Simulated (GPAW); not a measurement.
# GaF (Pm-3m) in GPAW: a series of runs

The runs below take GaF through relaxation of cell and atoms, with PBEsol.

Everything below comes from runs of GPAW 26.7.0. Logs are shortened: lines on timing, memory, paths and dates and some standing lists are left out, and cuts for length are marked. The log counts tension as positive stress, the text compression.

## 1. The structure

The structure is cubic, space group Pm-3m (No. 221). The conventional cell has a = 3.166 Å, b = 3.166 Å, c = 3.166 Å, α = 90.00°, β = 90.00°, γ = 90.00°. Around Ga (site symmetry m-3m) lie 8 F at 2.74 Å. Around F (site symmetry m-3m) lie 8 Ga at 2.74 Å.

The cell was built by a generator and needn't be a form met in nature.

## 2. Relaxation of cell and atoms, PBEsol, target pressure 10 GPa, at which the enthalpy is minimised

File run.py:

```python
from ase.filters import FrechetCellFilter
from ase.io import read, write
from ase.optimize import BFGS
from ase.units import GPa
from gpaw import GPAW, PW, setup_paths

setup_paths.insert(0, '.')

atoms = read('POSCAR')

calc = GPAW(mode=PW(800),
            xc='PBEsol',
            kpts={'size': (8, 8, 8), 'gamma': True},
            occupations={'name': 'fermi-dirac', 'width': 0.05},
            nbands=13,
            convergence={'density': 1e-05, 'forces': 0.0001},
            maxiter=150,
            txt='gpaw.txt')
atoms.calc = calc
opt = BFGS(FrechetCellFilter(atoms, scalar_pressure=10 * GPa), trajectory='relax.traj', logfile='-')
done = opt.run(fmax=0.02, steps=60)
calc.write('gs.gpw')
write('result.traj', atoms)
print('Converged:', done)
print('Cell:', atoms.cell.cellpar().round(4))
print('Volume:', round(atoms.get_volume(), 4))
print(atoms.get_scaled_positions().round(5))
```

File POSCAR:

```
GaF
1.0
    3.1659200000      0.0000000000      0.0000000000
    0.0000000000      3.1659200000      0.0000000000
    0.0000000000      0.0000000000      3.1659200000
Ga F
1 1
Direct
    0.0000000000      0.0000000000      0.0000000000
    0.5000000000      0.5000000000      0.5000000000
```

Potentials or basis: PAW data sets generated in the run's folder for this functional, pw.

On the command line:

```bash
$ gpaw-setup -f PBEsol F Ga
$ OMP_NUM_THREADS=1 python run.py
```

gpaw.txt:

```text
__  _  _
 | _ |_)|_||  |
 |__||  | ||/\| - 26.7.0

Input parameters:
  mode=PW(ecut=800.0),
  convergence={'density': 1e-05, 'forces': 0.0001},
  kpts=MonkhorstPack(size=(8, 8, 8), gamma=True),
  maxiter=150,
  nbands=13,
  occupations=Occupations(name='fermi-dirac', width=0.05),
  xc=XC(name='PBEsol')

Diagonalizing LCAO Hamiltonian
Converting LCAO to pw mode
   .-------.
  /|       |
 * |       |
 | |  F    |
 | .-------.
 |/       /
 Ga------*

Atoms  # Å, Bohr magnetons
|   | symbol |        x |        y |        z |    initial magnetic moments |
|---|--------|----------|----------|----------|-----------------------------|
| 0 |     Ga | 0.000000 | 0.000000 | 0.000000 | ( 0.0000,  0.0000,  0.0000) |
| 1 |      F | 1.582960 | 1.582960 | 1.582960 | ( 0.0000,  0.0000,  0.0000) |

Unit cell  # Å
| periodic |        x |        y |        z |  lengths |    angles |
|----------|----------|----------|----------|----------|-----------|
|      yes | 3.165920 | 0.000000 | 0.000000 | 3.165920 | 90.000000 |
|      yes | 0.000000 | 3.165920 | 0.000000 | 3.165920 | 90.000000 |
|      yes | 0.000000 | 0.000000 | 3.165920 | 3.165920 | 90.000000 |

Number of symmetries: 48
Symmetry operations  # r_c * U_cc + t_c -> r_c
|    | kind |            matrix            |
|----|------|------------------------------|
|  0 |  E   |  1, 0, 0,  0, 1, 0,  0, 0, 1 |
|  1 |  σ   |  1, 0, 0,  0, 1, 0,  0, 0,-1 |
|  2 |  σ   |  1, 0, 0,  0, 0, 1,  0, 1, 0 |
|  3 |  C4  |  1, 0, 0,  0, 0, 1,  0,-1, 0 |
|  4 |  C4  |  1, 0, 0,  0, 0,-1,  0, 1, 0 |
|  5 |  σ   |  1, 0, 0,  0, 0,-1,  0,-1, 0 |
|  6 |  σ   |  1, 0, 0,  0,-1, 0,  0, 0, 1 |
|  7 |  C2  |  1, 0, 0,  0,-1, 0,  0, 0,-1 |
|  8 |  σ   |  0, 1, 0,  1, 0, 0,  0, 0, 1 |
|  9 |  C2  |  0, 1, 0,  1, 0, 0,  0, 0,-1 |
| 10 |  C3  |  0, 1, 0,  0, 0, 1,  1, 0, 0 |
| 11 |  S6  |  0, 1, 0,  0, 0, 1, -1, 0, 0 |
| 12 |  S6  |  0, 1, 0,  0, 0,-1,  1, 0, 0 |
| 13 |  C3  |  0, 1, 0,  0, 0,-1, -1, 0, 0 |
[... 199 lines left out ...]
Fermi level: 3.275
Eigenvalues  # (at kpt = [0.000, 0.000, 0.000])
| band index |      eig [eV] | occ [0-2] |
|------------|---------------|-----------|
|          0 |       -18.959 |     2.000 |
|          1 |        -2.942 |     2.000 |
|          2 |        -0.273 |     2.000 |
|          3 |        -0.273 |     2.000 |
|          4 |        -0.273 |     2.000 |
|          5 |        11.464 |     0.000 |
|          6 |        11.464 |     0.000 |
|          7 |        11.464 |     0.000 |
|          8 |        12.681 |     0.000 |
|          9 |        12.681 |     0.000 |
|         10 |        19.870 |     0.000 |
|         11 |        23.229 |     0.000 |
|         12 |        23.229 |     0.000 |

Gap: 0.228 eV
Transition (v -> c):
  (s=0, k=34, n=4, [0.50, 0.50, 0.50]) -> (s=0, k=20, n=5, [0.50, 0.00, 0.00])
Direct/indirect transitions are different
Direct gap: 1.011 eV
Transition at: (s=0, k=20, n=4, [0.50, 0.00, 0.00])

Stress tensor  # eV/Ang^3
|        x |        y |        z |
|----------|----------|----------|
| 0.033672 | 0.000000 | 0.000000 |
| 0.000000 | 0.033672 | 0.000000 |
| 0.000000 | 0.000000 | 0.033672 |

Forces  # eV/Ang
|        x |        y |        z |
|----------|----------|----------|
|  0.00000 |  0.00000 |  0.00000 |  # Ga   0
| -0.00000 | -0.00000 | -0.00000 |  # F    1
[... 7 lines left out ...]
Atoms  # Å, Bohr magnetons
|   | symbol |        x |        y |        z |    initial magnetic moments |
|---|--------|----------|----------|----------|-----------------------------|
| 0 |     Ga | 0.000000 | 0.000000 | 0.000000 | ( 0.0000,  0.0000,  0.0000) |
| 1 |      F | 1.565816 | 1.565816 | 1.565816 | ( 0.0000,  0.0000,  0.0000) |

Unit cell  # Å
| periodic |         x |         y |        z |  lengths |    angles |
|----------|-----------|-----------|----------|----------|-----------|
|      yes |  3.131632 | -0.000000 | 0.000000 | 3.131632 | 90.000000 |
|      yes | -0.000000 |  3.131632 | 0.000000 | 3.131632 | 90.000000 |
|      yes |  0.000000 |  0.000000 | 3.131632 | 3.131632 | 90.000000 |

Number of symmetries: 48
Symmetry operations  # r_c * U_cc + t_c -> r_c
|    | kind |            matrix            |
|----|------|------------------------------|
|  0 |  E   |  1, 0, 0,  0, 1, 0,  0, 0, 1 |
|  1 |  σ   |  1, 0, 0,  0, 1, 0,  0, 0,-1 |
|  2 |  σ   |  1, 0, 0,  0, 0, 1,  0, 1, 0 |
|  3 |  C4  |  1, 0, 0,  0, 0, 1,  0,-1, 0 |
|  4 |  C4  |  1, 0, 0,  0, 0,-1,  0, 1, 0 |
|  5 |  σ   |  1, 0, 0,  0, 0,-1,  0,-1, 0 |
|  6 |  σ   |  1, 0, 0,  0,-1, 0,  0, 0, 1 |
|  7 |  C2  |  1, 0, 0,  0,-1, 0,  0, 0,-1 |
|  8 |  σ   |  0, 1, 0,  1, 0, 0,  0, 0, 1 |
|  9 |  C2  |  0, 1, 0,  1, 0, 0,  0, 0,-1 |
| 10 |  C3  |  0, 1, 0,  0, 0, 1,  1, 0, 0 |
| 11 |  S6  |  0, 1, 0,  0, 0, 1, -1, 0, 0 |
| 12 |  S6  |  0, 1, 0,  0, 0,-1,  1, 0, 0 |
| 13 |  C3  |  0, 1, 0,  0, 0,-1, -1, 0, 0 |
[... 238 lines left out ...]
Atoms  # Å, Bohr magnetons
[... 20 lines left out ...]
|  4 |  C4  |  1, 0, 0,  0, 0,-1,  0, 1, 0 |
|  5 |  σ   |  1, 0, 0,  0, 0,-1,  0,-1, 0 |
|  6 |  σ   |  1, 0, 0,  0,-1, 0,  0, 0, 1 |
|  7 |  C2  |  1, 0, 0,  0,-1, 0,  0, 0,-1 |
|  8 |  σ   |  0, 1, 0,  1, 0, 0,  0, 0, 1 |
|  9 |  C2  |  0, 1, 0,  1, 0, 0,  0, 0,-1 |
| 10 |  C3  |  0, 1, 0,  0, 0, 1,  1, 0, 0 |
| 11 |  S6  |  0, 1, 0,  0, 0, 1, -1, 0, 0 |
| 12 |  S6  |  0, 1, 0,  0, 0,-1,  1, 0, 0 |
| 13 |  C3  |  0, 1, 0,  0, 0,-1, -1, 0, 0 |
[... 220 lines left out ...]
Stress tensor  # eV/Ang^3
|         x |         y |         z |
|-----------|-----------|-----------|
| -0.123216 | -0.000000 |  0.000000 |
| -0.000000 | -0.123216 |  0.000000 |
|  0.000000 |  0.000000 | -0.123216 |

Forces  # eV/Ang
|       x |        y |       z |
|---------|----------|---------|
| 0.00000 | -0.00000 | 0.00000 |  # Ga   0
| 0.00000 | -0.00000 | 0.00000 |  # F    1

Interpolating wave functions to new cell

           F

       Ga

Atoms  # Å, Bohr magnetons
|   | symbol |        x |        y |         z |    initial magnetic moments |
|---|--------|----------|----------|-----------|-----------------------------|
| 0 |     Ga | 0.000000 | 0.000000 | -0.000000 | ( 0.0000,  0.0000,  0.0000) |
| 1 |      F | 1.473607 | 1.473607 |  1.473607 | ( 0.0000,  0.0000,  0.0000) |

Unit cell  # Å
| periodic |        x |         y |         z |  lengths |    angles |
|----------|----------|-----------|-----------|----------|-----------|
|      yes | 2.947215 | -0.000000 | -0.000000 | 2.947215 | 90.000000 |
|      yes | 0.000000 |  2.947215 | -0.000000 | 2.947215 | 90.000000 |
|      yes | 0.000000 |  0.000000 |  2.947215 | 2.947215 | 90.000000 |

Number of symmetries: 48
Symmetry operations  # r_c * U_cc + t_c -> r_c
|    | kind |            matrix            |
|----|------|------------------------------|
|  0 |  E   |  1, 0, 0,  0, 1, 0,  0, 0, 1 |
|  1 |  σ   |  1, 0, 0,  0, 1, 0,  0, 0,-1 |
|  2 |  σ   |  1, 0, 0,  0, 0, 1,  0, 1, 0 |
|  3 |  C4  |  1, 0, 0,  0, 0, 1,  0,-1, 0 |
|  4 |  C4  |  1, 0, 0,  0, 0,-1,  0, 1, 0 |
|  5 |  σ   |  1, 0, 0,  0, 0,-1,  0,-1, 0 |
|  6 |  σ   |  1, 0, 0,  0,-1, 0,  0, 0, 1 |
|  7 |  C2  |  1, 0, 0,  0,-1, 0,  0, 0,-1 |
|  8 |  σ   |  0, 1, 0,  1, 0, 0,  0, 0, 1 |
|  9 |  C2  |  0, 1, 0,  1, 0, 0,  0, 0,-1 |
| 10 |  C3  |  0, 1, 0,  0, 0, 1,  1, 0, 0 |
| 11 |  S6  |  0, 1, 0,  0, 0, 1, -1, 0, 0 |
| 12 |  S6  |  0, 1, 0,  0, 0,-1,  1, 0, 0 |
| 13 |  C3  |  0, 1, 0,  0, 0,-1, -1, 0, 0 |
[... 167 lines left out ...]
SCF iterations
|iter     | |      energy | eigst |  dens |force |
|---------|-|-------------|-------|-------|------|
|iter:   1| |   -8.616714 | +0.49 |       |      |
|iter:   2| |   -8.384009 | -2.07 | -0.94 |      |
|iter:   3| |   -7.836377 | -0.63 | -1.00 |      |
|iter:   4| |   -7.828776 | -3.56 | -1.81 |      |
|iter:   5| |   -7.827942 | -3.06 | -1.99 |      |
|iter:   6| |   -7.827960c| -4.55 | -2.82 |      |
|iter:   7| |   -7.827965c| -6.15 | -3.33 |      |
|iter:   8| |   -7.827965c| -7.50c| -4.46 |      |
|iter:   9| |   -7.827965c| -8.18c| -4.89 |      |
|iter:  10| |   -7.827965c| -9.46c| -6.15c|      |
|iter:  11| |   -7.827965c|-10.04c| -6.65c|-24.37c|

Converged in 11 steps
Energy contributions relative to reference atoms: (reference = -55550.448539)

Energy contributions:
  Kinetic:          17.606050
  Coulomb:         -15.801273
  Zero:              0.087392
  External:          0.000000
  Xc:               -9.719747
  Entropy:          -0.000774
  Spinorbit:         0.000000
  ----------------------------
  Free energy:      -7.828352
  Extrapolated:     -7.827965
[... 24 lines left out ...]
Stress tensor  # eV/Ang^3
|         x |         y |         z |
|-----------|-----------|-----------|
| -0.050672 |  0.000000 |  0.000000 |
|  0.000000 | -0.050672 |  0.000000 |
|  0.000000 |  0.000000 | -0.050672 |

Forces  # eV/Ang
|        x |        y |       z |
|----------|----------|---------|
|  0.00000 |  0.00000 | 0.00000 |  # Ga   0
| -0.00000 | -0.00000 | 0.00000 |  # F    1

Interpolating wave functions to new cell

           F

       Ga

Atoms  # Å, Bohr magnetons
|   | symbol |        x |        y |         z |    initial magnetic moments |
|---|--------|----------|----------|-----------|-----------------------------|
| 0 |     Ga | 0.000000 | 0.000000 | -0.000000 | ( 0.0000,  0.0000,  0.0000) |
| 1 |      F | 1.465497 | 1.465497 |  1.465497 | ( 0.0000,  0.0000,  0.0000) |

Unit cell  # Å
| periodic |        x |         y |        z |  lengths |    angles |
|----------|----------|-----------|----------|----------|-----------|
|      yes | 2.930993 |  0.000000 | 0.000000 | 2.930993 | 90.000000 |
|      yes | 0.000000 |  2.930993 | 0.000000 | 2.930993 | 90.000000 |
|      yes | 0.000000 | -0.000000 | 2.930993 | 2.930993 | 90.000000 |

Number of symmetries: 48
Symmetry operations  # r_c * U_cc + t_c -> r_c
|    | kind |            matrix            |
|----|------|------------------------------|
|  0 |  E   |  1, 0, 0,  0, 1, 0,  0, 0, 1 |
|  1 |  σ   |  1, 0, 0,  0, 1, 0,  0, 0,-1 |
|  2 |  σ   |  1, 0, 0,  0, 0, 1,  0, 1, 0 |
|  3 |  C4  |  1, 0, 0,  0, 0, 1,  0,-1, 0 |
|  4 |  C4  |  1, 0, 0,  0, 0,-1,  0, 1, 0 |
|  5 |  σ   |  1, 0, 0,  0, 0,-1,  0,-1, 0 |
|  6 |  σ   |  1, 0, 0,  0,-1, 0,  0, 0, 1 |
|  7 |  C2  |  1, 0, 0,  0,-1, 0,  0, 0,-1 |
|  8 |  σ   |  0, 1, 0,  1, 0, 0,  0, 0, 1 |
|  9 |  C2  |  0, 1, 0,  1, 0, 0,  0, 0,-1 |
| 10 |  C3  |  0, 1, 0,  0, 0, 1,  1, 0, 0 |
| 11 |  S6  |  0, 1, 0,  0, 0, 1, -1, 0, 0 |
| 12 |  S6  |  0, 1, 0,  0, 0,-1,  1, 0, 0 |
| 13 |  C3  |  0, 1, 0,  0, 0,-1, -1, 0, 0 |
[... 218 lines left out ...]
Stress tensor  # eV/Ang^3
|         x |         y |         z |
|-----------|-----------|-----------|
| -0.061246 |  0.000000 |  0.000000 |
|  0.000000 | -0.061246 |  0.000000 |
|  0.000000 |  0.000000 | -0.061246 |

Forces  # eV/Ang
|       x |       y |        z |
|---------|---------|----------|
| 0.00000 | 0.00000 |  0.00000 |  # Ga   0
| 0.00000 | 0.00000 | -0.00000 |  # F    1

# Writing to gs.gpw (mode='')
```

It took 46 s on 1 thread of Arm Neoverse V2, shared host; peak memory 0.2 GiB.

Results:

```
Free energy                                            : -7.8015 eV
Relaxed volume                                         : 12.59 Å³/atom
Relaxed cell                                           : a = 2.931 Å, b = 2.931 Å, c = 2.931 Å, α = 90.00°, β = 90.00°, γ = 90.00°
Space group after relaxing (to 0.05 Å)                 : Pm-3m (No. 221)
Energy change on relaxing (the enthalpy is what falls) : +33.8 meV/atom
Ionic steps                                            : 5
Pressure after relaxing                                : 9.8 GPa
Band gap on the k mesh                                 : none (metal or under the smearing width)
```

Step by step:
```tsv
step	energy change (eV)	largest force (eV/Å)	pressure (GPa)	volume (Å³)
1	0.0000	0.0000	-5.39	31.73
2	-0.0241	0.0000	-4.23	30.71
3	0.2534	0.0000	19.74	23.29
4	0.0407	0.0000	8.12	25.60
5	0.0676	0.0000	9.81	25.18
```

Final structure:
```cif
data_structure
_symmetry_space_group_name_H-M 'P 1'
_symmetry_Int_Tables_number 1
_cell_length_a 2.9310
_cell_length_b 2.9310
_cell_length_c 2.9310
_cell_angle_alpha 90.000
_cell_angle_beta 90.000
_cell_angle_gamma 90.000
_cell_volume 25.18
loop_
_atom_site_label
_atom_site_type_symbol
_atom_site_fract_x
_atom_site_fract_y
_atom_site_fract_z
_atom_site_occupancy
Ga1 Ga 0.00000 0.00000 0.00000 1
F1 F 0.50000 0.50000 0.50000 1
```

Caveat: the data sets keep Ga 3d, Li 1s and Be 1s frozen, and some such compounds lay over 1.5 % in volume off other programs; the real-space grid changes only in steps as the cell moves; the volume moved by over 15 % at a fixed basis, so the end points are rough.

## 3. Relaxation of cell and atoms, PBEsol, target pressure 20 GPa, at which the enthalpy is minimised

Edit run.py of step 2 so:

```diff
@@ -19,3 +19,3 @@
 atoms.calc = calc
-opt = BFGS(FrechetCellFilter(atoms, scalar_pressure=10 * GPa), trajectory='relax.traj', logfile='-')
+opt = BFGS(FrechetCellFilter(atoms, scalar_pressure=20 * GPa), trajectory='relax.traj', logfile='-')
 done = opt.run(fmax=0.02, steps=60)
```

POSCAR is that of step 2.

Potentials or basis: PAW data sets generated in the run's folder for this functional, pw.

On the command line:

```bash
$ gpaw-setup -f PBEsol F Ga
$ OMP_NUM_THREADS=1 python run.py
```

Wall time 44 s (1 thread of Arm Neoverse V2, shared host); peak memory 0.2 GiB.

The run converged. Its results:

```
Free energy                                            : -7.6120 eV
Relaxed volume                                         : 11.63 Å³/atom
Relaxed cell                                           : a = 2.855 Å, b = 2.855 Å, c = 2.855 Å, α = 90.00°, β = 90.00°, γ = 90.00°
Space group after relaxing (to 0.05 Å)                 : Pm-3m (No. 221)
Energy change on relaxing (the enthalpy is what falls) : +128.5 meV/atom
Ionic steps                                            : 5
Pressure after relaxing                                : 19.9 GPa
Band gap on the k mesh                                 : none (metal or under the smearing width)
```

Step by step:
```
step  energy change (eV)  largest force (eV/Å)  pressure (GPa)  volume (Å³)
   1              0.0000                0.0000           -5.39        31.73
   2             -0.0352                0.0000           -3.31        30.07
   3              0.4099                0.0000           27.08        22.27
   4              0.2222                0.0000           18.20        23.54
   5              0.2570                0.0000           19.92        23.26
```

Final structure:
```cif
data_structure
_symmetry_space_group_name_H-M 'P 1'
_symmetry_Int_Tables_number 1
_cell_length_a 2.8547
_cell_length_b 2.8547
_cell_length_c 2.8547
_cell_angle_alpha 90.000
_cell_angle_beta 90.000
_cell_angle_gamma 90.000
_cell_volume 23.26
loop_
_atom_site_label
_atom_site_type_symbol
_atom_site_fract_x
_atom_site_fract_y
_atom_site_fract_z
_atom_site_occupancy
Ga1 Ga 0.00000 0.00000 0.00000 1
F1 F 0.50000 0.50000 0.50000 1
```

Levels at points of the mesh, in eV from the Fermi level:
| k point | band 1 | band 2 | band 3 | band 4 | band 5 | band 6 | band 7 | band 8 | band 9 |
| --- | --- | --- | --- | --- | --- | --- | --- | --- | --- |
| (0.00, 0.00, 0.00) | -24.29 | -6.91 | -5.07 | -5.07 | -5.07 | 9.85 | 9.85 | 10.43 | 10.43 |
| (0.50, 0.00, 0.00) | -23.90 | -9.35 | -4.63 | -4.63 | -0.24 | -0.22 | 10.21 | 10.21 | 13.18 |
| (0.50, 0.50, 0.00) | -23.57 | -7.31 | -7.31 | -4.48 | -2.51 | 3.99 | 3.99 | 9.83 | 13.45 |
| (0.50, 0.50, 0.50) | -23.38 | -6.00 | -6.00 | -6.00 | 1.85 | 1.85 | 1.85 | 2.08 | 13.24 |

Caveat: the data sets keep Ga 3d, Li 1s and Be 1s frozen, and some such compounds lay over 1.5 % in volume off other programs; the real-space grid changes only in steps as the cell moves; the volume moved by over 15 % at a fixed basis, so the end points are rough.

## 4. Relaxation of cell and atoms, PBEsol, target pressure 30 GPa, at which the enthalpy is minimised

Edit run.py of step 3 so:

```diff
@@ -19,3 +19,3 @@
 atoms.calc = calc
-opt = BFGS(FrechetCellFilter(atoms, scalar_pressure=20 * GPa), trajectory='relax.traj', logfile='-')
+opt = BFGS(FrechetCellFilter(atoms, scalar_pressure=30 * GPa), trajectory='relax.traj', logfile='-')
 done = opt.run(fmax=0.02, steps=60)
```

POSCAR is that of step 3.

On the command line:

```bash
$ gpaw-setup -f PBEsol F Ga
$ OMP_NUM_THREADS=1 python run.py
```

Wall time 42 s (1 thread of Arm Neoverse V2, shared host); peak memory 0.2 GiB.

Results (log left out):

```yaml
Free_energy: -7.3940 eV
Relaxed_volume: 10.96 Å³/atom
Relaxed_cell: a = 2.799 Å, b = 2.799 Å, c = 2.799 Å, α = 90.00°, β = 90.00°, γ = 90.00°
Space_group_after_relaxing_to_0.05_Å: Pm-3m (No. 221)
Energy_change_on_relaxing_the_enthalpy_is_what_falls: +237.6 meV/atom
Ionic_steps: 5
Pressure_after_relaxing: 30.0 GPa
Band_gap_on_the_k_mesh: none (metal or under the smearing width)
```

Step by step:
```csv
step,energy change (eV),largest force (eV/Å),pressure (GPa),volume (Å³)
1,0.0000,0.0000,-5.39,31.73
2,-0.0419,0.0000,-2.26,29.44
3,0.4991,0.0000,31.05,21.81
4,0.4681,0.0000,29.69,21.96
5,0.4751,0.0000,30.00,21.93
```

Final structure:
```
Ga F
1.0
     2.79888    0.00000    0.00000
     0.00000    2.79888    0.00000
     0.00000    0.00000    2.79888
Ga F
1 1
Cartesian
  0.0000 0.0000 0.0000
  1.3994 1.3994 1.3994
```

Levels at points of the mesh, in eV from the Fermi level:
| k point | band 2 | band 3 | band 4 | band 5 | band 6 | band 7 | band 8 | band 9 |
| --- | --- | --- | --- | --- | --- | --- | --- | --- |
| (0.00, 0.00, 0.00) | -7.12 | -5.51 | -5.51 | -5.51 | 9.83 | 9.83 | 10.82 | 10.82 |
| (0.50, 0.00, 0.00) | -9.99 | -5.02 | -5.02 | -0.39 | -0.15 | 10.50 | 10.50 | 13.32 |
| (0.50, 0.50, 0.00) | -7.93 | -7.93 | -4.87 | -2.58 | 4.06 | 4.06 | 9.96 | 14.07 |
| (0.50, 0.50, 0.50) | -6.51 | -6.51 | -6.51 | 1.67 | 1.67 | 1.67 | 2.47 | 13.52 |

Caveat: the data sets keep Ga 3d, Li 1s and Be 1s frozen, and some such compounds lay over 1.5 % in volume off other programs; the real-space grid changes only in steps as the cell moves; the volume moved by over 15 % at a fixed basis, so the end points are rough.

## 5. Summary

| cell | target pressure | gap on the mesh (eV) | pressure (GPa) |
| --- | --- | --- | --- |
| relaxed to 10 GPa | 10 GPa | none | 9.8 |
| relaxed to 20 GPa | 20 GPa | none | 19.9 |
| relaxed to 30 GPa | 30 GPa | none | 30.0 |

Alike in all rows: task relaxation of cell and atoms; level PBEsol; potentials or basis PAW data sets generated in the run's folder for this functional, pw; no spin polarisation; k mesh 8 × 8 × 8; cutoff (eV) 800; smearing fermi-dirac 0.05 eV.

Caveats: the data sets keep Ga 3d, Li 1s and Be 1s frozen, and some such compounds lay over 1.5 % in volume off other programs; the real-space grid changes only in steps as the cell moves; the volume moved by over 15 % at a fixed basis, so the end points are rough.

Total energies depend on the potentials used, so only differences within one code and one set of settings carry meaning.
